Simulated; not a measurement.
# HfO2: the cost of one run

Computed with an electronic-structure code (DFT PBE+D3(BJ), scalar-relativistic, plane waves, PAW, unless a step's input says otherwise).

3 further runs of the same task are left out: 1 that didn't finish, 2 set aside as unsound or not needed.

### Step 1. Starting point

The structure is trigonal, space group P-3m1 (No. 164). Conventional cell: a = 3.243 Å, b = 3.243 Å, c = 32.000 Å, α = 90.00°, β = 90.00°, γ = 120.00°. Around Hf (site symmetry -3m) lie 6 O at 2.32 Å. Around O (site symmetry 3m) lie 3 Hf at 2.32 Å.

Structure file:

```xyz
3
Lattice="3.2426 0.0000 0.0000 -1.6213 2.8082 0.0000 0.0000 0.0000 32.0000" Properties=species:S:1:pos:R:3 pbc="T T T"
Hf    0.0000    0.0000   16.0000
O     0.0000    1.8721   17.3751
O     1.6213    0.9361   14.6249
```

### Step 7. The grid

Atoms count from 1 in the order of the input.

The upper layer of a bilayer is slid over the lower one; relaxed at each slide: the heights of all atoms; the origin of the map has O6 above O2.

First coordinate, slide of the upper layer along the first cell vector, from O6 above O2: 6 values from 0.000 to 0.833, periodic. Second coordinate, slide of the upper layer along the second cell vector, from O6 above O2: 6 values from 0.000 to 0.833, periodic.

Relaxed at each point: the heights of all atoms. Points are written as (first, second).

The two vectors of the plane (Å): (3.243, 0.000, 0.000); (-1.621, 2.808, 0.000).

(The set-up runs are not shown.)

### Step 8. Point (0/6, 0/6) of the map's two axes

Input file input.yaml:

```yaml
crystal:
  lattice:
    - [3.2429183019, 0.0, 0.0]
    - [-1.6214591509, 2.8084496318, 0.0]
    - [0.0, 0.0, 21.3941624576]
  atoms:
    - { symbol: Hf, position: [0.0, 0.0, 0.2558427153] }
    - { symbol: O, position: [0.3333333333, 0.6666666667, 0.3013476803] }
    - { symbol: O, position: [0.6666666667, 0.3333333333, 0.2103377503] }
    - { symbol: Hf, position: [-0.3333333333, 0.3333333333, 0.4777294677] }
    - { symbol: O, position: [0.0, 1.0, 0.5232344327] }
    - { symbol: O, position: [0.3333333333, 0.6666666667, 0.4322245027] }
basis:
  ecutwfc: 420
kpoints:
  mp_grid: { grid: [9, 9, 1] }
hamiltonian:
  xc: pbe
  pseudopotentials: { kind: paw, paw: { folder: soft_1 } }
  dispersion: d3bj
scf:
  occupations: { method: gaussian, width: 0.05 }
output:
  forces: true
  eigenvalues: true
relax:
  adjacent_minimum: "off"
  f_tol: 0.003
  max_steps: 20
  constraints: [{ site: 2 }, { sites: [0, 1, 3, 4, 5], fix: xy }]
efield:
  axis: 3
  dipole_correction: true
  ramp_width: 0.04
```

Started as:

```console
> dft run input.yaml --threads 1 --pin off --max-ram 3072MiB --backend cpu --events-out ev --progress --plain --runs-dir out
```

Q: Estimate wall time and peak memory on 1 thread of Arm Neoverse N1, shared host.

About 1.9 min, with a peak of 0.41 GiB.
